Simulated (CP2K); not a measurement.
# SiNH3ClO (SMILES [NH][SiH](O)Cl): AM1

Aim: the vertical ionisation energy of SiNH3ClO at AM1, from 2 runs. 

Program for the calculation: CP2K 2026.2.

2 further runs of the same task are left out: 2 that didn't finish. Runs told in other sessions of the task aren't counted.

## (1) The system as given

SiNH3ClO: 7 atoms, total charge 0, spin state doublet. As SMILES, `[NH][SiH](O)Cl`. Geometry: relaxed at PBE0-D4/def2-TZVP. This is one conformer, not always the lowest.

Bond lengths: N1–Si2 1.738 Å, Si2–O3 1.624 Å, Si2–Cl4 2.056 Å, N1–H5 1.022 Å, Si2–H6 1.475 Å, O3–H7 0.960 Å. Angles: N1–Si2–O3 110.0°, N1–Si2–Cl4 103.5°, O3–Si2–Cl4 112.0°, N1–Si2–H6 116.4°, O3–Si2–H6 106.1°, Cl4–Si2–H6 109.1°, Si2–N1–H5 114.8°, Si2–O3–H7 118.0°.

## (2) A single-point energy at AM1

The input, molecule.inp:

```
&FORCE_EVAL
 METHOD QUICKSTEP
 &DFT
  CHARGE 0
  MULTIPLICITY 2
  UKS T
  &QS
   METHOD AM1
   EPS_DEFAULT 1.0E-10
   &SE
    &COULOMB
     CUTOFF [angstrom] 50
     RC_RANGE [angstrom] 0
    &END COULOMB
    &EXCHANGE
     CUTOFF [angstrom] 50
     RC_RANGE [angstrom] 0
    &END EXCHANGE
   &END SE
  &END QS
  &POISSON
   PERIODIC NONE
   POISSON_SOLVER ANALYTIC
  &END POISSON
  &SCF
   SCF_GUESS ATOMIC
   EPS_SCF 1.0E-07
   MAX_SCF 150
   ADDED_MOS 8
   &DIAGONALIZATION
    ALGORITHM STANDARD
   &END DIAGONALIZATION
   &MIXING
    METHOD DIRECT_P_MIXING
    ALPHA 0.4
   &END MIXING
  &END SCF
  &PRINT
   &MOMENTS
    PERIODIC F
    REFERENCE COM
    MAX_MOMENT 1
   &END MOMENTS
   &MO ON
    ENERGIES T
    OCCUPATION_NUMBERS T
    NDIGITS 6
    &EACH
     QS_SCF 0
    &END EACH
    ADD_LAST NUMERIC
   &END MO
   &HIRSHFELD OFF
   &END HIRSHFELD
  &END PRINT
 &END DFT
 &SUBSYS
  &CELL
   ABC [angstrom] 19.3 19.3 18.6
   PERIODIC NONE
  &END CELL
  &COORD
   N     -0.309900     1.111500    -0.879100
   Si    -0.073900    -0.114300     0.330400
   O      1.465600    -0.630300     0.304800
   Cl    -1.390000    -1.593900    -0.221000
   H     -1.151500     1.677300    -0.756300
   H     -0.348600     0.280200     1.724700
   H      1.869600    -0.798400    -0.549200
  &END COORD
  &TOPOLOGY
   &CENTER_COORDINATES
   &END CENTER_COORDINATES
  &END TOPOLOGY
 &END SUBSYS
&END FORCE_EVAL

&GLOBAL
 PROJECT_NAME molecule
 RUN_TYPE ENERGY
 PRINT_LEVEL MEDIUM
&END GLOBAL
```

Run with:

```bash
$ OMP_NUM_THREADS=1 cp2k.psmp -i molecule.inp -o molecule.out
```

Output:

```text
CP2K| version string:                                       CP2K version 2026.2
[...]
 GLOBAL| Method name                                                        CP2K
[...]
 GLOBAL| Run type                                                         ENERGY
[...]
 *** WARNING in qs_environment.F:2191 :: More ADDED_MOs requested for beta ***
 *** spin than available.                                                  ***
 *** WARNING in qs_environment.F:2210 :: More added MOs requested than     ***
 *** available. The full set of unoccupied MOs will be used. Use           ***
 *** 'ADDED_MOS -1' to always use all available MOs and to get rid of this ***
[...]
                             - Atoms:                                          7
[...]
                             - Spherical basis functions:                     19
[...]
 Number of electrons:                                                         13
[...]
     1 P_Mix/Diag. 0.40E+00    0.0     0.36807349       -33.2856159338 -3.33E+01
[...]
    58 DIIS/Diag.  0.74E-07    0.0     0.00000010       -37.7525719132 -2.13E-14
  *** SCF run converged in    58 steps ***
  Core-core repulsion energy [eV]:                           1386.77149897185564
  Core Hamiltonian energy [eV]:                             -1706.16061139470276
  Two-electron integral energy [eV]:                        -1415.82122695801490
  Electronic energy [eV]:                                   -2414.07122487371043
  Total energy [eV]:                                        -1027.29972590185457
  Atomic reference energy [eV]:                              1024.11501217920477
  Heat of formation [kcal/mol]:                               -73.44124895080634
[...]
 SE_DIPOLE| Moment [Debye]          0.01299440      -1.43832732      -0.33043204
 SE_DIPOLE| Derivative [a.u.]       0.00000000       0.00000000       0.00000000
 ENERGY| Total FORCE_EVAL ( QS ) energy [hartree]            -37.752571913182486
[...]
```

Wall time 0.3 s (1 thread of Arm Neoverse V2, shared host).

## (3) The singlet cation, same level

The input, run.inp:

```
&FORCE_EVAL
  METHOD Quickstep
  &DFT
    CHARGE 1
    &QS
      METHOD AM1
      EPS_DEFAULT 1.0E-10
      &SE
        &COULOMB
          CUTOFF [angstrom] 50
          RC_RANGE [angstrom] 0
        &END
        &EXCHANGE
          CUTOFF [angstrom] 50
          RC_RANGE [angstrom] 0
        &END
      &END
    &END
    &POISSON
      PERIODIC NONE
      POISSON_SOLVER ANALYTIC
    &END
    &SCF
      SCF_GUESS ATOMIC
      EPS_SCF 1.0E-07
      MAX_SCF 150
      ADDED_MOS 8
      &DIAGONALIZATION
        ALGORITHM STANDARD
      &END
      &MIXING
        METHOD DIRECT_P_MIXING
        ALPHA 0.4
      &END
    &END
    &PRINT
      &MOMENTS
        PERIODIC F
        REFERENCE COM
        MAX_MOMENT 1
      &END
      &MO ON
        ENERGIES T
        OCCUPATION_NUMBERS T
        NDIGITS 6
        &EACH
          QS_SCF 0
        &END
        ADD_LAST NUMERIC
      &END
      &HIRSHFELD OFF
      &END
    &END
  &END
  # atoms, cell and kinds
  &SUBSYS
    # vacuum box
    &CELL
      ABC 19.3 19.3 18.6
      PERIODIC NONE
    &END
    &COORD
      N     -0.309900     1.111500    -0.879100
      Si    -0.073900    -0.114300     0.330400
      O      1.465600    -0.630300     0.304800
      Cl    -1.390000    -1.593900    -0.221000
      H     -1.151500     1.677300    -0.756300
      H     -0.348600     0.280200     1.724700
      H      1.869600    -0.798400    -0.549200
    &END
    &TOPOLOGY
      &CENTER_COORDINATES
      &END
    &END
  &END
&END

&GLOBAL
  PROJECT_NAME run
  RUN_TYPE ENERGY
  PRINT_LEVEL MEDIUM
&END
```

Run with:

```bash
$ OMP_NUM_THREADS=1 cp2k.psmp -i run.inp -o run.out
```

Output:

```text
CP2K| version string:                                       CP2K version 2026.2
[...]
 GLOBAL| Method name                                                        CP2K
[...]
 GLOBAL| Run type                                                         ENERGY
[...]
 *** WARNING in qs_environment.F:2210 :: More added MOs requested than     ***
 *** available. The full set of unoccupied MOs will be used. Use           ***
 *** 'ADDED_MOS -1' to always use all available MOs and to get rid of this ***
[...]
                             - Atoms:                                          7
[...]
                             - Spherical basis functions:                     19
[...]
 Number of electrons:                                                         24
[...]
     1 P_Mix/Diag. 0.40E+00    0.0     0.69174266       -32.7301787492 -3.27E+01
[...]
    43 DIIS/Diag.  0.91E-07    0.0     0.00000008       -37.3296002332 -2.13E-14
  *** SCF run converged in    43 steps ***
  Core-core repulsion energy [eV]:                           1386.77149897185564
  Core Hamiltonian energy [eV]:                             -1656.27940788919000
  Two-electron integral energy [eV]:                        -1492.56434448213849
  Electronic energy [eV]:                                   -2402.56158013025924
  Total energy [eV]:                                        -1015.79008115840361
  Atomic reference energy [eV]:                              1024.11501217920477
  Heat of formation [kcal/mol]:                               191.97748521278623
[...]
 SE_DIPOLE| Moment [Debye]          0.61591418      -5.93726114       0.87243710
 SE_DIPOLE| Derivative [a.u.]       0.00000000       0.00000000       0.00000000
 ENERGY| Total FORCE_EVAL ( QS ) energy [hartree]            -37.329600233236931
[...]
```

It took 0.26 s on 1 thread of Arm Neoverse V2, shared host.

## (4) Outcome

Level: AM1.

```
                                            quantity           value
                      doublet SiNH3ClO: total energy    -37.75257 Eh
                     doublet SiNH3ClO: dipole moment          1.48 D
doublet SiNH3ClO: HOMO energy (highest over α and β)       -10.75 eV
 doublet SiNH3ClO: LUMO energy (lowest over α and β)        -1.26 eV
                 doublet SiNH3ClO: heat of formation  -73.4 kcal/mol
                        singlet cation: total energy    -37.32960 Eh
                         singlet cation: HOMO energy       -17.29 eV
                         singlet cation: LUMO energy       -10.49 eV
                       singlet cation: HOMO–LUMO gap         6.80 eV
                   singlet cation: heat of formation  192.0 kcal/mol
  vertical ionisation energy (to the singlet cation)       11.510 eV
```

What this shows: The vertical ionisation energy comes to 11.51 eV (1111 kJ/mol). Only the singlet of the ionised species was computed; a triplet could lie lower.
